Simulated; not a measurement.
# InSe2: what a guessed cell relaxes into

The task: take a trial cell of InSe2 to zero force and stress.

Method: DFT PBE, scalar-relativistic, plane waves, PAW.

## 1. The structure to begin with

Symmetry: P6_3/mmc, No. 194, hexagonal system. Conventional cell: a = 5.144 Å, b = 5.144 Å, c = 7.298 Å, α = 90.00°, β = 90.00°, γ = 120.00°. In (site symmetry -3m) has 6 Se at 2.98 Å as nearest neighbours. Se (site symmetry 3m) has 3 In at 2.98 Å and 3 Se at 3.02 Å as nearest neighbours.

As a file:

```
In Se
1.0
     5.14437    0.00000    0.00000
    -2.57218    4.45515    0.00000
     0.00000    0.00000    7.29754
In Se
2 4
Direct
  0.00000 0.00000 0.00000
  0.00000 0.00000 0.50000
  0.33333 0.66667 0.46203
  0.33333 0.66667 0.03797
  0.66667 0.33333 0.53797
  0.66667 0.33333 0.96203
```

Recipe of the guess: random cell by space group and Wyckoff sites (P6_3/mmc, No. 194). Lengths come from tabulated atomic sizes and are only a guess.

## 2. The guess as it stands, on a coarse mesh

Input file input.yaml:

```yaml
crystal:
  lattice:
    - [5.14436813, 0.0, 0.0]
    - [-2.57218407, 4.45515349, 0.0]
    - [0.0, 0.0, 7.29753517]
  atoms:
    - { symbol: In, position: [0.0, 0.0, 0.0] }
    - { symbol: In, position: [0.0, 0.0, 0.5] }
    - { symbol: Se, position: [0.33333333, 0.66666667, 0.46202511] }
    - { symbol: Se, position: [0.33333333, 0.66666667, 0.03797489] }
    - { symbol: Se, position: [0.66666667, 0.33333333, 0.53797489] }
    - { symbol: Se, position: [0.66666667, 0.33333333, 0.96202511] }
basis:
  ecutwfc: 420
kpoints:
  mp_grid: { grid: [6, 6, 4] }
hamiltonian:
  xc: pbe
scf:
  occupations: { method: gaussian, width: 0.1 }
  lower_state_search: "off"
output:
  forces: true
  stress: true
  eigenvalues: true
```

On the command line:

```sh
> dft run input.yaml --threads 1 --pin off --max-ram 2560MiB --backend cpu --events-out ev --progress --plain --runs-dir out
```

Output (excerpt; [...] marks lines left out):

```text
Warning: RAYON_NUM_THREADS=1 ignored (pool sized by the plan → 1); use --threads N
[...]
Pseudopotentials: kind: paw
Pseudopotential: In, paw, valence charge 13, recommended cutoff 420 eV (normal), In.paw
Pseudopotential: Se, paw, valence charge 16, recommended cutoff 420 eV (normal), Se.paw
Functional definition: PBE
[...]
Crystal: 6 atoms, lattice volume = 167.252 Å³
Basis set: ecut = 420 eV, 3307 PW (Γ), exchange–correlation on 72×72×100 points (8 copies of the dense FFT grid, shifted against one another)
Bands: 54, of which v1, the nominal top of the filled ones, is band 45 counted from 1 (44 counted from 0)
Symmetry: 24 space group operations
Space group: P63/mmc (ITA 194), of the structure as read, at distance tolerance 5.5e-5 Å
[...]
SCF converged after 7 iterations
Free energy (F): -33070.164152 eV
[...]
E sigma→0 (E₀):  -33070.148725 eV
Entropy (-TS):   -0.030854 eV (-5.142 meV/atom)
Fermi energy:    7.514496 eV
[...]
--- Forces (eV/Å), atoms counted from 1 ---
  atom   1  In    -0.00000000    -0.00000000    -0.00000000
  atom   2  In    -0.00000000    -0.00000000    -0.00000000
  atom   3  Se     0.00000000     0.00000000     0.23469748
  atom   4  Se     0.00000000     0.00000000    -0.23469748
  atom   5  Se    -0.00000000    -0.00000000    -0.23469748
  atom   6  Se    -0.00000000    -0.00000000     0.23469748
[...]
--- Stress (GPa, compression-positive) ---
       -2.268054       0.000000       0.000000
        0.000000      -2.268054       0.000000
        0.000000       0.000000       0.838657
  P = ⅓ Tr σ = -1.2325 GPa (-12.325 kbar)
--- Band table (eV; the first three rows and the last of 21) ---
[...]
```

It took 5.4 s on 1 thread of Intel Xeon 6975P-C (Granite Rapids), shared host; peak memory 0.52 GiB.

From the probe: pressure -1.2 GPa, largest force 0.23 eV/Å, gap on this mesh none (metal). A cheap, loose relaxation comes first.

(Part 1 of 3 ends here.)
